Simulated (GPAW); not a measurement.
Runs of GPAW 26.7.0 on Ta3AsAu2O13. It takes space group P-6 (No. 174, hexagonal). Conventional cell: a = 5.452 Å, b = 5.452 Å, c = 9.579 Å, α = 90.00°, β = 90.00°, γ = 120.00°. Ta (site symmetry 3) has 4 O at 1.86 to 2.04 Å as nearest neighbours. Ta (site symmetry -6) is surrounded by 6 O at 2.05 Å. As (site symmetry -6) has 6 O at 1.91 Å as nearest neighbours. Au (site symmetry 3) has 6 O at 2.15 to 2.34 Å as nearest neighbours. O (site symmetry -6) is surrounded by 2 Ta at 1.86 Å. Around O (site symmetry 1) lie 1 As at 1.91 Å and 1 Ta at 2.14 Å and 1 Au at 2.15 Å. O (site symmetry 1) has 2 Ta at 2.04 to 2.05 Å and 1 Au at 2.34 Å as nearest neighbours. The cell was built by a generator and needn't be a form met in nature.

```csv
task,level,potentials or basis,spin,cell,k mesh,band path,band points,k mesh for the DOS,dos width,eigensolver,gap on the mesh (eV),pressure (GPa),largest force (eV/Å)
band structure,PW91,"PAW data sets generated in the run's folder for this functional, pw",off,as given,4 × 4 × 2,"GMKGALHA,LM,KH",100,-,-,-,-,0.5,(a)
band structure,revPBE,"the program's PAW data sets (release 1.2.1) made for this functional, pw",off,as given,4 × 4 × 2,"GMKGALHA,LM,KH",100,-,-,-,-,4.6,0.51
density of states,PBE,"GPAW PAW data sets (gpaw-data 1.2.1), pw",off,as given,4 × 4 × 2,-,-,6 × 6 × 3,0.05 eV,-,none,1.3,0.39
electron localisation function,PBE,"GPAW PAW data sets (gpaw-data 1.2.1), pw",off,as given,6 × 6 × 3,-,-,-,-,-,none,1.3,0.40
band structure,BLYP,"PAW data sets generated in the run's folder for this functional, pw",off,as given,4 × 4 × 2,"GMKGALHA,LM,KH",100,-,-,davidson,-,5.4,0.25
single point,PBE,"GPAW PAW data sets (gpaw-data 1.2.1), pw",off,as given,6 × 6 × 3,-,-,-,-,-,none,1.3,0.40
band structure,PBE,"GPAW PAW data sets (gpaw-data 1.2.1), pw",off,as given,6 × 6 × 3,"GMKGALHA,LM,KH",100,-,-,-,-,1.3,0.40
band structure,PBE,"GPAW PAW data sets (gpaw-data 1.2.1), pw","SOC, no magnetisation",as given,6 × 6 × 3,"GMKGALHA,LM,KH",100,-,-,-,-,1.3,0.40
relaxation of cell and atoms,PBE,"GPAW PAW data sets (gpaw-data 1.2.1), pw",off,relaxed,4 × 4 × 2,-,-,-,-,-,none,0.1,0.01
band structure,AM05,"PAW data sets generated in the run's folder for this functional, pw",off,as given,4 × 4 × 2,"GMKGALHA,LM,KH",100,-,-,-,-,-4.4,(b)
band structure,r2SCAN,"GPAW PAW data sets (gpaw-data 1.2.1), pw",off,as given,4 × 4 × 2,"GMKGALHA,LM,KH",100,-,-,-,-,(d),(c)
```

Alike in all rows: cutoff (eV) 800; smearing fermi-dirac 0.05 eV.

**Question.** Fill in the values left out.

**Answer.** (a) 0.28; (b) 0.31; (c) 0.29; (d) -4.8.

Caveats: with this Au data set, volumes or pressures lay over 1.5 % or 2 GPa off other programs in two to four cells of ten; spin-orbit coupling is left out, which moves the levels of the heavy elements (some runs); spin-orbit coupling was added after a scalar SCF, so levels and gaps hold it while energy, forces, pressure and moments don't (some runs); this program's spin-orbit splittings come out too wide for heavy elements (some runs); the real-space grid changes only in steps as the cell moves (some runs); the PAW data sets were made with another functional, which shifts forces and pressure a little (some runs).

A k mesh can miss the band edges, and rows without SOC leave out spin-orbit coupling on As, Au, Ta.

A gap of «none» marks a metal or a gap under the smearing width.

Time and hardware: 11 timed runs behind this (inputs of 19 atoms) took 65 s to 19 min of wall time each (median 5.2 min), on 8 MPI ranks of various Intel Xeon processors. Of these: PBE single point, 2.5 min; revPBE band structure, 4.7 min; BLYP band structure, 6.8 min; AM05 band structure, 8.2 min; r2SCAN band structure, 17 min; PBE cell relaxation, 19 min. The times give a sense of scale, and aren't a controlled comparison. The hosts were shared with other jobs.
